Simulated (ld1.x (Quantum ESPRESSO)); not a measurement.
# Pseudopotential generation for Yb: PAW, LDA (PW92)

Do these settings give a usable potential? It is generated, then checked for transferability, scattering, ghosts and hardness.

Program: ld1.x (Quantum ESPRESSO) 7.5. Reference atom: LDA (PW92), scalar-relativistic, spherical and spin-unpolarised. All values are calculated.

### Step 1. Settings

Typed settings, in words:

```json
{
 "element": "ytterbium (Yb, Z = 70)",
 "type": "PAW",
 "frozen core": "[Kr]",
 "valence charge": "34",
 "reference configuration": "4d10 4f14 5s2 5p6 5d0 6s2 6p0",
 "partial waves": "5s (bound): rcut 2.10, rcutus 2.30 bohr; 6s (bound): rcut 2.10, rcutus 2.30 bohr; 5p (bound): rcut 1.95, rcutus 2.20 bohr; 6p (bound, empty): rcut 1.95, rcutus 2.20 bohr; 4d (bound): rcut 0.95, rcutus 1.15 bohr; 5d (bound, empty): rcut 0.95, rcutus 1.15 bohr; 4f (bound): rcut 0.65, rcutus 0.75 bohr; 4f channel at 0.1 Ry: rcut 0.65, rcutus 0.75 bohr",
 "local potential": "all-electron potential smoothed inside 1.55 bohr (lloc = -2)",
 "core correction": "not asked for",
 "augmentation charge": "BESSEL, radius 0.65 bohr"
}
```

### Step 2. The generation run

Yb.in reads:

```
 &input
   title='Yb', zed=70., rel=1, dft='PW', iswitch=3,
   config='[Xe] 4f14 5d0 6s2 6p0',
   nld=4, rlderiv=2.50, eminld=-15.0, emaxld=5.0, deld=0.04
 /
 &inputp
   pseudotype=3, lpaw=.true., tm=.true., lloc=-2, rcloc=1.55,
   nlcc=.false.,
   which_augfun='BESSEL', rmatch_augfun=0.65,
   file_pseudopw='Yb.UPF', file_wfcaegen='ae.wfc', file_wfcncgen='nc.wfc', file_beta='beta', file_chi='chi', file_wfcusgen='us.wfc'
 /
8
5S  1  0   2.00   0.00  2.10  2.30  0.0
6S  2  0   2.00   0.00  2.10  2.30  0.0
5P  2  1   6.00   0.00  1.95  2.20  0.0
6P  3  1   0.00   0.00  1.95  2.20  0.0
4D  3  2  10.00   0.00  0.95  1.15  0.0
5D  4  2   0.00   0.00  0.95  1.15  0.0
4F  4  3  14.00   0.00  0.65  0.75  0.0
4F  4  3   0.00   0.10  0.65  0.75  0.0
 &test
   configts(1)='4d10 4f14 5s2 5p6 5d0 6s2 6p0'
 /
```

The run is started by

```
$ ld1.x < Yb.in > Yb.out
```

Output in Yb.out (without the banner and most projector matrices):

```text
     Program LD1 v.7.5
     --------------------------- All-electron run ----------------------------

     Yb
     scalar relativistic calculation

     atomic number is 70.00
     dft =PW   lsd =0 sic =0 latt =0  beta=0.20 tr2=1.0E-14
     Exchange-correlation= PW
                           (   1   4   0   0   0   0   0)
     mesh =1269 r(mesh) =  99.63413 a.u. xmin = -7.00 dx = 0.01250
     1 Ry =  13.60569312 eV, c = 137.03599908

     n l     nl                  e(Ry)          e(Ha)          e(eV)
     1 0     1S 1( 2.00)     -4497.5236     -2248.7618    -61191.9253
     2 0     2S 1( 2.00)      -762.0749      -381.0374    -10368.5572
     2 1     2P 1( 6.00)      -671.8919      -335.9460     -9141.5555
     3 0     3S 1( 2.00)      -171.7298       -85.8649     -2336.5028
     3 1     3P 1( 6.00)      -144.5492       -72.2746     -1966.6917
     4 0     4S 1( 2.00)       -33.7396       -16.8698      -459.0508
     4 1     4P 1( 6.00)       -24.8136       -12.4068      -337.6056
     3 2     3D 1(10.00)      -111.4019       -55.7009     -1515.6996
     5 0     5S 1( 2.00)        -4.0499        -2.0250       -55.1017
     5 1     5P 1( 6.00)        -2.0275        -1.0137       -27.5850
     4 2     4D 1(10.00)       -13.0666        -6.5333      -177.7806
     4 3     4F 1(14.00)        -0.2383        -0.1192        -3.2424
     5 2     5D 1( 0.00)        -0.0607        -0.0304        -0.8263
     6 0     6S 1( 2.00)        -0.2998        -0.1499        -4.0786
     6 1     6P 1( 0.00)        -0.0849        -0.0424        -1.1551

     final scf error:  6.4E-15 reached in  34 iterations

     Etot =  -28102.347740 Ry,  -14051.173870 Ha, -382351.919382 eV

     Ekin =   30621.671513 Ry,   15310.835757 Ha,  416629.065524 eV
     Encl =  -69197.461591 Ry,  -34598.730795 Ha, -941479.427292 eV
     Eh   =   11041.732869 Ry,    5520.866435 Ha,  150230.428963 eV
     Exc  =    -568.290531 Ry,    -284.145266 Ha,   -7731.986576 eV

     normalization and overlap integrals

     s(1S/1S) =  1.000000  <r> =   0.0197  <r2> =    0.0005  r(max) =   0.0125
     s(2S/2S) =  1.000000  <r> =   0.0834  <r2> =    0.0082  r(max) =   0.0708
     s(2P/2P) =  1.000000  <r> =   0.0742  <r2> =    0.0067  r(max) =   0.0572
     s(3S/3S) =  1.000000  <r> =   0.2169  <r2> =    0.0538  r(max) =   0.1997
     s(3P/3P) =  1.000000  <r> =   0.2164  <r2> =    0.0543  r(max) =   0.1972
     s(4S/4S) =  1.000000  <r> =   0.4881  <r2> =    0.2691  r(max) =   0.4557
     s(4P/4P) =  1.000000  <r> =   0.5185  <r2> =    0.3061  r(max) =   0.4790
     s(3D/3D) =  1.000000  <r> =   0.1962  <r2> =    0.0451  r(max) =   0.1595
     s(5S/5S) =  1.000000  <r> =   1.2076  <r2> =    1.6459  r(max) =   1.0661
     s(5P/5P) =  1.000000  <r> =   1.4523  <r2> =    2.4136  r(max) =   1.2386
     s(4D/4D) =  1.000000  <r> =   0.5603  <r2> =    0.3648  r(max) =   0.4912
     s(4F/4F) =  1.000001  <r> =   0.7910  <r2> =    0.8855  r(max) =   0.4851
     s(5D/5D) =  1.000000  <r> =   3.7019  <r2> =   18.1484  r(max) =   2.1202
     s(6S/6S) =  1.000000  <r> =   3.8712  <r2> =   17.1430  r(max) =   3.2027
     s(6P/6P) =  1.000000  <r> =   5.7226  <r2> =   37.9885  r(max) =   4.6600

     ------------------------ End of All-electron run ------------------------

     --------------------- Generating PAW atomic setup --------------------

      Generating local potential from pseudized AE potential:
      Matching radius rcloc =   1.5500
      Enforcing V''(0)=0 (lloc=-2)

      Local pseudo, rcloc= 1.532 Estimated cut-off energy=    13.66 Ry

      Computing core charge for PAW:

       r > 0.31 : true rho core
       r < 0.31 : rho core = a sin(br)/r    a= 198.62  b=   8.14

      Integrated core pseudo-charge :  16.98
      Wfc-us  5S rcutus= 2.285  Estimated cut-off energy=    10.93 Ry
      Wfc-us  6S rcutus= 2.285  Estimated cut-off energy=    22.32 Ry
      Wfc-us  5P rcutus= 2.174  Estimated cut-off energy=    17.80 Ry
      Wfc-us  6P rcutus= 2.174  Estimated cut-off energy=    32.22 Ry
      Wfc-us  4D rcutus= 1.164  Estimated cut-off energy=    93.11 Ry
      Wfc-us  5D rcutus= 1.164  Estimated cut-off energy=    76.36 Ry
      Wfc-us  4F rcutus= 0.742  Estimated cut-off energy=   282.86 Ry
      Wfc-us  4F rcutus= 0.742  Estimated cut-off energy=   284.21 Ry

     Required augmentation: BESSEL   radius:    0.650000
     Suggested rho cutoff for augmentation: 360.62 Ry

     Estimated PAW energy =-1757.610787 Ryd

     The PAW screened D coefficients
     1.66625     2.77345     0.00000     0.00000     0.00000     0.00000
     0.00000     0.00000
     2.77345     1.76057     0.00000     0.00000     0.00000     0.00000
     0.00000     0.00000
     0.00000     0.00000     0.24185     0.32499     0.00000     0.00000
     0.00000     0.00000
     0.00000     0.00000     0.32499     0.07827     0.00000     0.00000
     0.00000     0.00000
     0.00000     0.00000     0.00000     0.00000   -16.04928    -0.26582
     0.00000     0.00000
     0.00000     0.00000     0.00000     0.00000    -0.26582     0.02869
     0.00000     0.00000
     0.00000     0.00000     0.00000     0.00000     0.00000     0.00000
   -19.65660   -12.73773
     0.00000     0.00000     0.00000     0.00000     0.00000     0.00000
   -12.73773    -8.25805

     The PAW descreened D coefficients (US)
     3.99652   -11.40527     0.00000     0.00000     0.00000     0.00000
     0.00000     0.00000
   -11.40527    -9.78961     0.00000     0.00000     0.00000     0.00000
     0.00000     0.00000
     0.00000     0.00000     3.18875    -3.02853     0.00000     0.00000
     0.00000     0.00000
     0.00000     0.00000    -3.02853    -1.78511     0.00000     0.00000
     0.00000     0.00000
     0.00000     0.00000     0.00000     0.00000     3.75554     2.15908
     0.00000     0.00000
     0.00000     0.00000     0.00000     0.00000     2.15908     0.12392
     0.00000     0.00000
     0.00000     0.00000     0.00000     0.00000     0.00000     0.00000
   -14.52402    -9.36188
     0.00000     0.00000     0.00000     0.00000     0.00000     0.00000
    -9.36188    -6.03677

     ------------------- End of pseudopotential generation -------------------

     [... the all-electron block is printed once more ...]


     Computing logarithmic derivative in   2.50998

       Warning: n=4, l=2 expected 1 nodes, found 0
       Setting wfc to zero for this iteration
       (This warning will only be printed once per wavefunction)

       Zero norm: self consistency problem; state:  5 (l=  2, j=0.0)
     Computing logarithmic derivative in   2.50998
     Computing the partial wave expansion
     R is outside the sphere for l=    0 j= 0.00
     R is outside the sphere for l=    0 j= 0.00
     R is outside the sphere for l=    1 j= 0.00
     R is outside the sphere for l=    1 j= 0.00
     R is outside the sphere for l=    2 j= 0.00
     R is outside the sphere for l=    2 j= 0.00
     R is outside the sphere for l=    3 j= 0.00
     R is outside the sphere for l=    3 j= 0.00

     ---------------------- Testing the pseudopotential ----------------------

     Yb
     scalar relativistic calculation

     atomic number is 70.00   valence charge is 34.00
     dft = SLA  PW   NOGX NOGC   lsd =0 sic =0 latt =0  beta=0.20 tr2=1.0E-14
     mesh =1269 r(mesh) =  99.63413 xmin = -7.00 dx = 0.01250

     n l     nl             e AE (Ry)        e PS (Ry)    De AE-PS (Ry)
     3 2     4D   1(10.00)      -13.06663      -13.06717        0.00054
     4 3     4F   1(14.00)       -0.23831       -0.23876        0.00045
     1 0     5S   1( 2.00)       -4.04990       -4.05025        0.00035
     2 1     5P   1( 6.00)       -2.02746       -2.02777        0.00031
     4 2     5D   1( 0.00)       -0.06073       -0.06073        0.00000
     2 0     6S   1( 2.00)       -0.29977       -0.29983        0.00007
     3 1     6P   1( 0.00)       -0.08490       -0.08497        0.00008

     eps = 3.9E-15  iter = 14

     Etot =  -28102.347740 Ry,  -14051.173870 Ha, -382351.919382 eV
     Etotps = -1757.610648 Ry,    -878.805324 Ha,  -23913.511106 eV

     Ekin =    1792.415980 Ry,     896.207990 Ha,   24387.061779 eV
     Encl =   -4152.051267 Ry,   -2076.025633 Ha,  -56491.535364 eV
     Ehrt =    1170.314469 Ry,     585.157234 Ha,   15922.939520 eV
     Ecxc =    -568.289831 Ry,    -284.144915 Ha,   -7731.977041 eV

     ---------------------- End of pseudopotential test ----------------------
```

Run time: 4.1 s. Hardware: 1 thread of Neoverse-V2, shared host. (Generation and the later configuration tests together.)

All-electron and pseudo partial waves u(r) = r·R(r), from the program's wave files:

| r (bohr) | 4f AE | 4f PS |
| --- | --- | --- |
| 0.115 | 0.1697 | 0.0129 |
| 0.230 | 0.6670 | 0.1612 |
| 0.345 | 1.0265 | 0.5368 |
| 0.460 | 1.1455 | 0.9387 |
| 0.575 | 1.1149 | 1.0925 |
| 0.690 | 1.0200 | 1.0208 |
| 0.805 | 0.9065 | 0.9065 |
| 0.920 | 0.7948 | 0.7948 |
| 1.035 | 0.6930 | 0.6930 |
| 1.150 | 0.6033 | 0.6033 |
| 1.265 | 0.5258 | 0.5258 |
| 1.380 | 0.4594 | 0.4594 |
| 1.495 | 0.4025 | 0.4025 |
| 1.610 | 0.3539 | 0.3539 |
| 1.725 | 0.3123 | 0.3123 |
| 1.840 | 0.2765 | 0.2765 |
| 1.955 | 0.2456 | 0.2456 |
| 2.070 | 0.2189 | 0.2189 |
| 2.185 | 0.1958 | 0.1958 |
| 2.300 | 0.1757 | 0.1757 |
| 2.415 | 0.1580 | 0.1580 |
| 2.530 | 0.1426 | 0.1426 |
| 2.645 | 0.1290 | 0.1290 |
| 2.760 | 0.1170 | 0.1170 |
| 2.875 | 0.1063 | 0.1063 |
| 2.990 | 0.0969 | 0.0969 |

(Part 1 of 2 ends here.)
